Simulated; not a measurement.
# TlI2: one candidate structure

Aim: relax TlI2 from this start, fluorite type (Fm-3m, No. 225), and see where it ends.

Program: an electronic-structure code. Level of theory: DFT PBE, scalar-relativistic, plane waves, PAW. These are calculated values, not measurements.

### Step 1. The structure to begin with

It takes space group Fm-3m (No. 225, cubic). The conventional cell has a = 7.645 Å, b = 7.645 Å, c = 7.645 Å, α = 90.00°, β = 90.00°, γ = 90.00°. Tl (site symmetry m-3m) is surrounded by 8 I at 3.31 Å. I (site symmetry -43m) has 4 Tl at 3.31 Å as nearest neighbours.

Structure file:

```xyz
3
Lattice="0.0000 3.8223 3.8223 3.8223 0.0000 3.8223 3.8223 3.8223 0.0000" Properties=species:S:1:pos:R:3 pbc="T T T"
Tl    0.0000    0.0000    0.0000
I     1.9111    1.9111    1.9111
I     5.7334    5.7334    5.7334
```

### Step 2. A first look at the start

File input.yaml:

```yaml
crystal:
  lattice:
    - [0.0, 3.822295477, 3.822295477]
    - [3.822295477, 0.0, 3.822295477]
    - [3.822295477, 3.822295477, 0.0]
  atoms:
    - { symbol: Tl, position: [0.0, 0.0, 0.0] }
    - { symbol: I, position: [0.25, 0.25, 0.25] }
    - { symbol: I, position: [0.75, 0.75, 0.75] }
basis:
  ecutwfc: 420
kpoints:
  mp_grid: { grid: [4, 4, 4] }
hamiltonian:
  xc: pbe
scf:
  occupations: { method: gaussian, width: 0.1 }
  lower_state_search: "off"
output:
  forces: true
  stress: true
  eigenvalues: true
```

Run with:

```bash
> dft run input.yaml --threads 1 --pin off --max-ram 2560MiB --backend cpu --events-out ev --progress --plain --runs-dir out
```

Log, cut to the lines that bear on the results:

```text
[...]
SCF converged after 8 iterations
Free energy (F): -26470.394637 eV
[...]
E sigma→0 (E₀):  -26470.378576 eV
Entropy (-TS):   -0.032123 eV (-10.708 meV/atom)
Fermi energy:    6.177409 eV
[...]
--- Forces (eV/Å), atoms counted from 1 ---
  atom   1  Tl    -0.00000000     0.00000000     0.00000000
  atom   2  I      0.00000000     0.00000000    -0.00000000
  atom   3  I      0.00000000     0.00000000     0.00000000
[...]
--- Stress (GPa, compression-positive) ---
        4.093397       0.000000      -0.000000
        0.000000       4.093397       0.000000
        0.000000       0.000000       4.093397
  P = ⅓ Tr σ = 4.0934 GPa (40.934 kbar)
--- Band table (eV; the first three rows and the last of 8) ---
[...]
```

Wall time 2.1 s (1 thread of Arm Neoverse V1, shared host); peak memory 0.35 GiB.

The probe gives pressure 4.1 GPa, largest force 0.00 eV/Å, gap on this mesh none (metal). Stress or forces are large, so a loose relaxation on a coarse mesh comes first.

### Step 3. Rough relaxation on the coarse mesh

input.yaml, as its differences from that of step 2:

```diff
@@ -22 +22,6 @@
   eigenvalues: true
+relax:
+  adjacent_minimum: "off"
+  f_tol: 0.04
+  max_steps: 70
+  cell: { stress_tol: 0.4 }
```

Run with:

```bash
> dft run input.yaml --threads 1 --pin off --max-ram 2560MiB --backend cpu --events-out ev --progress --plain --runs-dir out
```

Log:

```text
Warning: RAYON_NUM_THREADS=1 ignored (pool sized by the plan → 1); use --threads N
Engine: dft, aarch64-unknown-linux-gnu
Pseudopotentials: kind: paw
Pseudopotential: Tl, paw, valence charge 13, recommended cutoff 420 eV (normal), Tl.paw
Pseudopotential: I, paw, valence charge 17, recommended cutoff 420 eV (normal), I.paw
Functional definition: PBE
  parameter kappa = 0.804
  parameter beta = 0.06672455060314922
  exchange = pbe_x(kappa = kappa, mu = beta*pi^2/3)
  correlation = pbe_c(beta = beta)
Crystal: 3 atoms, lattice volume = 111.687 Å³
Basis set: ecut = 420 eV, 2133 PW (Γ), exchange–correlation on 80×80×80 points (8 copies of the dense FFT grid, shifted against one another)
Bands: 29, of which v1, the nominal top of the filled ones, is band 24 counted from 1 (23 counted from 0)
Symmetry: 48 space group operations
Space group: Fm-3m (ITA 225), of the structure as read, at distance tolerance 4.8e-5 Å
k-points: 8 of 64
Non-local potential: Tl, projectors of the file, l = 0: 2, l = 1: 2, l = 2: 2, l = 3: 1
Non-local potential: I, projectors of the file, l = 0: 2, l = 1: 2, l = 2: 2, l = 3: 2
PAW form: soft (Blöchl's): semilocal exchange-correlation on the pseudo side does not see the compensation charge
PAW one-centre angular grid: Tl, 590 points (default); XC on 64 Gauss nodes
PAW one-centre angular grid: I, 590 points (default); XC on 64 Gauss nodes
Initial density: superposition of atomic densities (neutral atoms: chi_scale 0, normalization atom), corrected by the library's trained network
Initial wavefunctions: pseudopotential atomic-orbital guess
Functional: x = pbe(κ = 0.804, μ = 0.2195149727645171), c = pbe(β = 0.06672455060314922)
SCF iter   1: F=—  HF=-26470.395682 eV  |F-HF|=—  |Δ(HF+E_count)|=         —  Δρ=1.02e-3  dr2=1.17e-3  ethr=1.77e-3  ⟨swp⟩=7.4  Hψ=1088  notcnv=0
preconditioner: auto → LDOS  [metal: Δε(μ)=0.062 eV  Ē_g=11.767 eV  σ=0.100 eV  W_gap=0.34  n_scr=26 (ndim 8)  ℏωp=18.3 eV  f_vac=0.117  D(μ)=6.29/eV (n_scr^D=58)  β→1.0]
SCF iter   2: F=—  HF=-26470.394958 eV  |F-HF|=—  |Δ(HF+E_count)|=   7.24e-4  Δρ=6.83e-4  dr2=7.95e-4  ethr=2.49e-6  ⟨swp⟩=2.0  Hψ=494  notcnv=0
SCF iter   3: F=—  HF=-26470.394674 eV  |F-HF|=—  |Δ(HF+E_count)|=   2.83e-4  Δρ=2.98e-4  dr2=1.78e-4  ethr=1.69e-6  ⟨swp⟩=2.0  Hψ=412  notcnv=0
SCF iter   4: F=—  HF=-26470.394644 eV  |F-HF|=—  |Δ(HF+E_count)|=   3.03e-5  Δρ=1.63e-4  dr2=4.01e-5  ethr=3.80e-7  ⟨swp⟩=1.9  Hψ=279  notcnv=0
SCF iter   5: F=—  HF=-26470.394643 eV  |F-HF|=—  |Δ(HF+E_count)|=   1.48e-6  Δρ=7.15e-5  dr2=1.40e-5  ethr=8.52e-8  ⟨swp⟩=1.5  Hψ=244  notcnv=0
SCF iter   6: F=—  HF=-26470.394637 eV  |F-HF|=—  |Δ(HF+E_count)|=   5.26e-6  Δρ=3.82e-5  dr2=1.17e-6  ethr=2.98e-8  ⟨swp⟩=2.0  Hψ=299  notcnv=0
SCF iter   7: F=—  HF=-26470.394637 eV  |F-HF|=—  |Δ(HF+E_count)|=   1.31e-7  Δρ=1.36e-5  dr2=2.30e-7  ethr=2.49e-9  ⟨swp⟩=2.0  Hψ=412  notcnv=0
SCF iter   8: F=-26470.394637 eV  HF=-26470.394637 eV  |F-HF|=2.91e-8  |Δ(HF+E_count)|=   1.32e-7  Δρ=3.77e-6  dr2=1.95e-8  ethr=2.13e-10  ⟨swp⟩=10.0  Hψ=1111  notcnv=0
SCF 1 converged in 8 iterations: F = -26470.394637 eV  dr2 = 1.95e-8
relax step   1: F+E_penalty+E_count = -26470.39463709 eV  Δ(F+E_penalty+E_count) = +0.000e0 eV  max|allowed force component| = 8.481e-18 eV/Å  Δτ_max = 0.0000 Å  P = +4.093 GPa  Ω = 111.687 Å³  (8 SCF iters, dr2 threshold 1.00e-7 eV, accepted)
Crystal: 3 atoms, lattice volume = 125.936 Å³
Basis set: ecut = 420 eV, 2445 PW (Γ), exchange–correlation on 80×80×80 points (8 copies of the dense FFT grid, shifted against one another)
Initial density: handed on by an earlier stage of this run
Initial wavefunctions: those handed on with the density
iter 1 solved again at ethr=9.65e-5 eV; its pass at ethr=3.10e-3 eV (dr2=4.54e-2 eV) is discarded
SCF iter   1: F=—  HF=-26470.623470 eV  |F-HF|=—  |Δ(HF+E_count)|=         —  Δρ=3.14e-3  dr2=4.55e-2  ethr=9.65e-5  ⟨swp⟩=1.4  Hψ=1387  notcnv=0
preconditioner: auto → LDOS  [metal: Δε(μ)=0.071 eV  Ē_g=11.427 eV  σ=0.100 eV  W_gap=0.39  n_scr=26 (ndim 8)  ℏωp=17.2 eV  f_vac=0.141  D(μ)=7.75/eV (n_scr^D=64)  β→1.0]
SCF iter   2: F=—  HF=-26470.614323 eV  |F-HF|=—  |Δ(HF+E_count)|=   9.15e-3  Δρ=2.40e-3  dr2=1.64e-2  ethr=9.65e-5  ⟨swp⟩=1.1  Hψ=234  notcnv=0
SCF iter   3: F=—  HF=-26470.611513 eV  |F-HF|=—  |Δ(HF+E_count)|=   2.81e-3  Δρ=1.38e-3  dr2=7.20e-3  ethr=3.50e-5  ⟨swp⟩=1.0  Hψ=232  notcnv=0
SCF iter   4: F=—  HF=-26470.609236 eV  |F-HF|=—  |Δ(HF+E_count)|=   2.28e-3  Δρ=8.92e-4  dr2=5.76e-4  ethr=1.53e-5  ⟨swp⟩=2.0  Hψ=324  notcnv=0
SCF iter   5: F=—  HF=-26470.609016 eV  |F-HF|=—  |Δ(HF+E_count)|=   2.20e-4  Δρ=1.25e-4  dr2=2.82e-5  ethr=1.23e-6  ⟨swp⟩=2.0  Hψ=412  notcnv=0
SCF iter   6: F=—  HF=-26470.609026 eV  |F-HF|=—  |Δ(HF+E_count)|=   9.68e-6  Δρ=2.37e-5  dr2=8.28e-7  ethr=6.01e-8  ⟨swp⟩=3.1  Hψ=461  notcnv=0
SCF iter   7: F=-26470.609025 eV  HF=-26470.609025 eV  |F-HF|=1.00e-8  |Δ(HF+E_count)|=   7.94e-8  Δρ=5.94e-6  dr2=4.20e-8  ethr=6.38e-10  ⟨swp⟩=8.2  Hψ=1045  notcnv=0
SCF 2 converged in 7 iterations: F = -26470.609025 eV  dr2 = 4.20e-8
relax step   2: F+E_penalty+E_count = -26470.60902547 eV  Δ(F+E_penalty+E_count) = -2.144e-1 eV  max|allowed force component| = 4.356e-17 eV/Å  Δτ_max = 0.0000 Å  P = +1.124 GPa  Ω = 125.936 Å³  energy of the carried Pulay correction = -1.983e-3 eV  (7 SCF iters, dr2 threshold 3.00e-7 eV, accepted)
Crystal: 3 atoms, lattice volume = 132.318 Å³
Basis set: ecut = 420 eV, 2637 PW (Γ), exchange–correlation on 80×80×80 points (8 copies of the dense FFT grid, shifted against one another)
iter 1 solved again at ethr=1.77e-5 eV; its pass at ethr=3.10e-3 eV (dr2=8.31e-3 eV) is discarded
SCF iter   1: F=—  HF=-26470.639336 eV  |F-HF|=—  |Δ(HF+E_count)|=         —  Δρ=1.30e-3  dr2=8.41e-3  ethr=1.77e-5  ⟨swp⟩=2.0  Hψ=1262  notcnv=0
preconditioner: auto → LDOS  [metal: Δε(μ)=0.076 eV  Ē_g=11.304 eV  σ=0.100 eV  W_gap=0.37  n_scr=26 (ndim 8)  ℏωp=16.8 eV  f_vac=0.148  D(μ)=7.02/eV (n_scr^D=58)  β→1.0]
SCF iter   2: F=—  HF=-26470.637335 eV  |F-HF|=—  |Δ(HF+E_count)|=   2.00e-3  Δρ=9.53e-4  dr2=2.63e-3  ethr=1.77e-5  ⟨swp⟩=1.2  Hψ=234  notcnv=0
SCF iter   3: F=—  HF=-26470.636797 eV  |F-HF|=—  |Δ(HF+E_count)|=   5.38e-4  Δρ=4.80e-4  dr2=8.59e-4  ethr=5.60e-6  ⟨swp⟩=2.0  Hψ=369  notcnv=0
SCF iter   4: F=—  HF=-26470.636496 eV  |F-HF|=—  |Δ(HF+E_count)|=   3.01e-4  Δρ=2.58e-4  dr2=5.46e-5  ethr=1.83e-6  ⟨swp⟩=2.8  Hψ=441  notcnv=0
SCF iter   5: F=—  HF=-26470.636472 eV  |F-HF|=—  |Δ(HF+E_count)|=   2.38e-5  Δρ=3.15e-5  dr2=1.87e-6  ethr=1.16e-7  ⟨swp⟩=2.0  Hψ=420  notcnv=0
SCF iter   6: F=-26470.636472 eV  HF=-26470.636472 eV  |F-HF|=2.19e-7  |Δ(HF+E_count)|=   4.08e-7  Δρ=1.52e-5  dr2=2.52e-7  ethr=6.38e-10  ⟨swp⟩=8.1  Hψ=1116  notcnv=0
SCF 3 converged in 6 iterations: F = -26470.636472 eV  dr2 = 2.52e-7
relax step   3: F+E_penalty+E_count = -26470.63647197 eV  Δ(F+E_penalty+E_count) = -2.745e-2 eV  max|allowed force component| = 1.850e-17 eV/Å  Δτ_max = 0.0000 Å  P = +0.333 GPa  Ω = 132.318 Å³  energy of the carried Pulay correction = -2.796e-3 eV  (6 SCF iters, dr2 threshold 3.00e-7 eV, accepted)
Initial wavefunctions: pseudopotential atomic-orbital guess (no wavefunctions were taken with the density)
iter 1 solved again at ethr=5.05e-7 eV; its pass at ethr=3.10e-3 eV (dr2=2.37e-4 eV) is discarded
SCF iter   1: F=—  HF=-26470.588374 eV  |F-HF|=—  |Δ(HF+E_count)|=         —  Δρ=1.44e-3  dr2=9.18e-5  ethr=5.05e-7  ⟨swp⟩=3.1  Hψ=1645  notcnv=0
preconditioner: auto → LDOS  [metal: Δε(μ)=0.085 eV  Ē_g=11.307 eV  σ=0.100 eV  W_gap=0.43  n_scr=26 (ndim 8)  ℏωp=16.8 eV  f_vac=0.145  D(μ)=6.49/eV (n_scr^D=58)  β→1.0]
SCF iter   2: F=—  HF=-26470.638446 eV  |F-HF|=—  |Δ(HF+E_count)|=   5.01e-2  Δρ=6.83e-5  dr2=1.70e-5  ethr=1.95e-7  ⟨swp⟩=3.1  Hψ=409  notcnv=0
SCF iter   3: F=—  HF=-26470.638469 eV  |F-HF|=—  |Δ(HF+E_count)|=   2.29e-5  Δρ=3.74e-5  dr2=3.01e-6  ethr=3.63e-8  ⟨swp⟩=2.0  Hψ=300  notcnv=0
SCF iter   4: F=—  HF=-26470.638509 eV  |F-HF|=—  |Δ(HF+E_count)|=   3.97e-5  Δρ=5.08e-6  dr2=4.00e-8  ethr=6.41e-9  ⟨swp⟩=2.0  Hψ=332  notcnv=0
SCF iter   5: F=—  HF=-26470.638509 eV  |F-HF|=—  |Δ(HF+E_count)|=   1.27e-7  Δρ=2.54e-6  dr2=7.16e-9  ethr=8.52e-11  ⟨swp⟩=2.6  Hψ=453  notcnv=0
SCF iter   6: F=-26470.638509 eV  HF=-26470.638509 eV  |F-HF|=5.86e-10  |Δ(HF+E_count)|=  4.00e-11  Δρ=5.32e-7  dr2=5.33e-10  ethr=4.09e-12  ⟨swp⟩=7.9  Hψ=1013  notcnv=0
SCF 4 converged in 6 iterations: F = -26470.638509 eV  dr2 = 5.33e-10
relax step   4: F+E_penalty+E_count = -26470.63850873 eV  Δ(F+E_penalty+E_count) = -2.037e-3 eV  max|allowed force component| = 1.677e-17 eV/Å  Δτ_max = 0.0000 Å  P = +0.329 GPa  Ω = 132.318 Å³  stress off target by 3.29e-1 GPa  SCF on the basis re-selected at this cell (its energy is not comparable with the rows above)  (6 SCF iters)
basis re-selected at this cell: Δ(F+E_penalty+E_count) = -2.037e-3 eV, ΔP = -0.004 GPa vs the last step (what re-selecting the basis moved, of the pressure what is left beyond the Pulay correction that the steps carried, after the strain that the cell walked since its last selection, with what the two solves' SCF thresholds leave and, on support functions, any second-order correction that the steps lacked; it is no measure of the basis error at this ecutwfc). This SCF's stress stands 3.29e-1 GPa from its target on what of the cell is left free (relax.cell.stress_tol is 4.00e-1 GPa) and its largest allowed force component is 1.68e-17 eV/Å (relax.f_tol is 4.00e-2 eV/Å): within both
SCF converged after 6 iterations
Free energy (F): -26470.638509 eV
Harris-Foulkes:  -26470.638509 eV  (|F-HF|=5.86e-10)
Internal energy: -26470.606007 eV  (E = F + TS)
E sigma→0 (E₀):  -26470.622258 eV
Entropy (-TS):   -0.032502 eV (-10.834 meV/atom)
Fermi energy:    4.005153 eV
--- Per-component energies (eV) ---
  E_band       = -852.382501
  E_kinetic    = 708.100684
  E_local      = -5391.298162  (includes V_loc(G=0)·N_el)
  E_nonlocal   = 134.928207
  E_hartree    = 2596.752674
  E_xc         = -485.650634
  E_vxc        = -397.247958  (∫ρ·V_xc dr)
  E_paw        = -19793.398059  (= ΣΔE_a)
  E_vpaw       = -1100.369831  (= ΣTr[D̂ρ^β])
  E_aug_tail   = 0.000028  (compensation charges beyond the density's cutoff)
  E_ewald      = -4240.040745
  E_smearing   = -0.032502  (= −TS)
  E_closure    = 0.000000  (closes the sum)
  Σ components = -26470.638509   (vs F -26470.638509, Δ=0.00e0)
--- Forces (eV/Å), atoms counted from 1 ---
  atom   1  Tl    -0.00000000     0.00000000    -0.00000000
  atom   2  I     -0.00000000    -0.00000000     0.00000000
  atom   3  I      0.00000000     0.00000000    -0.00000000
  max |Σ_I F_I| component: 4.63e-18 eV/Å
--- Stress (GPa, compression-positive) ---
        0.329089      -0.000000      -0.000000
       -0.000000       0.329089      -0.000000
       -0.000000      -0.000000       0.329089
  P = ⅓ Tr σ = 0.3291 GPa (3.291 kbar)
--- Band table (eV; the first three rows and the last of 8) ---
  k-point 0: bands = ["-39.8361", "-39.8361", "-39.8361", "-39.8356", "-39.8356", "-39.8356", "-39.8355", "-39.8355", "-39.8338", "-39.8338", "-7.7317", "-6.8393", "-5.8028", "-5.8028", "-5.8028", "-5.7648", "-5.7648", "0.6182", "2.4264", "2.4264", "2.4264", "3.4625", "3.4625", "3.4625", "7.5436", "7.5436", "7.5436", "10.4579", "10.7293"]
  k-point 1: bands = ["-39.8360", "-39.8360", "-39.8360", "-39.8357", "-39.8357", "-39.8357", "-39.8353", "-39.8353", "-39.8340", "-39.8340", "-7.5943", "-7.0041", "-5.7985", "-5.7985", "-5.7647", "-5.7647", "-5.7254", "0.0398", "2.3626", "2.4402", "2.4402", "3.2177", "3.2177", "4.0437", "8.0670", "8.0670", "8.0822", "11.4598", "11.4598"]
  k-point 2: bands = ["-39.8359", "-39.8358", "-39.8358", "-39.8358", "-39.8358", "-39.8358", "-39.8346", "-39.8346", "-39.8346", "-39.8346", "-7.3438", "-7.2522", "-5.7949", "-5.7949", "-5.7640", "-5.7640", "-5.6816", "-0.4149", "2.4564", "2.5109", "2.5109", "2.9327", "2.9327", "4.2450", "8.7874", "8.7874", "9.3446", "11.1579", "12.0592"]
  k-point 7: bands = ["-39.8360", "-39.8360", "-39.8358", "-39.8358", "-39.8357", "-39.8357", "-39.8351", "-39.8351", "-39.8341", "-39.8341", "-7.2845", "-7.2845", "-5.7858", "-5.7676", "-5.7634", "-5.7155", "-5.7155", "-0.8655", "1.4379", "2.5910", "2.5910", "3.6211", "4.0946", "4.1317", "8.9095", "8.9095", "8.9326", "11.1376", "12.3911"]
--- Relaxed structure (3 steps of the walk, 3 accepted, 1 SCFs on fresh bases) ---
  F+E_penalty+E_count = -26470.63850873 eV   max|allowed force component| = 1.677e-17 eV/Å   (the final SCF, on the basis selected at the relaxed cell)
  cell:  # Å, volume = 132.3183 Å³
    - [-2.2419636944740594e-33, 4.044486157382033, 4.044486157382033]
    - [4.044486157382033, -5.859677837829928e-34, 4.044486157382033]
    - [4.044486157382033, 4.044486157382033, 1.7833802115134566e-34]
  atoms:
    - { symbol: Tl, position: [-1.280662882144897e-34, 1.1896868304078278e-34, 8.257826234595512e-35] }
    - { symbol: I, position: [0.25, 0.25, 0.25] }
    - { symbol: I, position: [0.7499999999999998, 0.7499999999999998, 0.7499999999999998] }
```

Run time: 8.7 s. Hardware: 1 thread of Arm Neoverse V1, shared host; peak memory 0.37 GiB.

The steps of the relaxation:

```
step  energy from step 1 (eV/cell)  largest force component (eV/Å)  pressure (GPa)  volume (Å³)
   1                        0.0000                          0.0000            4.09       111.69
   2                       -0.2144                          0.0000            1.12       125.94
   3                       -0.2418                          0.0000            0.33       132.32
   4                       -0.2439                          0.0000            0.33       132.32
```

Step 1 is the start. Step 4 repeats the geometry before it on a plane-wave basis chosen anew for that cell, so its energy need not be comparable with the rows above.

Lengths and angles in the start's conventional setting:

|  | before | after | change |
| --- | --- | --- | --- |
| a (Å) | 7.645 | 8.089 | +5.8 % |
| b (Å) | 7.645 | 8.089 | +5.8 % |
| c (Å) | 7.645 | 8.089 | +5.8 % |
| volume (Å³/atom) | 37.23 | 44.11 | +18.5 % |
| shortest distance (Å) | 3.310 | 3.503 | +5.8 % |
| space group (0.01 Å) | Fm-3m | Fm-3m | same |


The run keeps the 48 symmetry operations of the start, so it could not have lowered the symmetry.

(Part 1 of 2 ends here.)
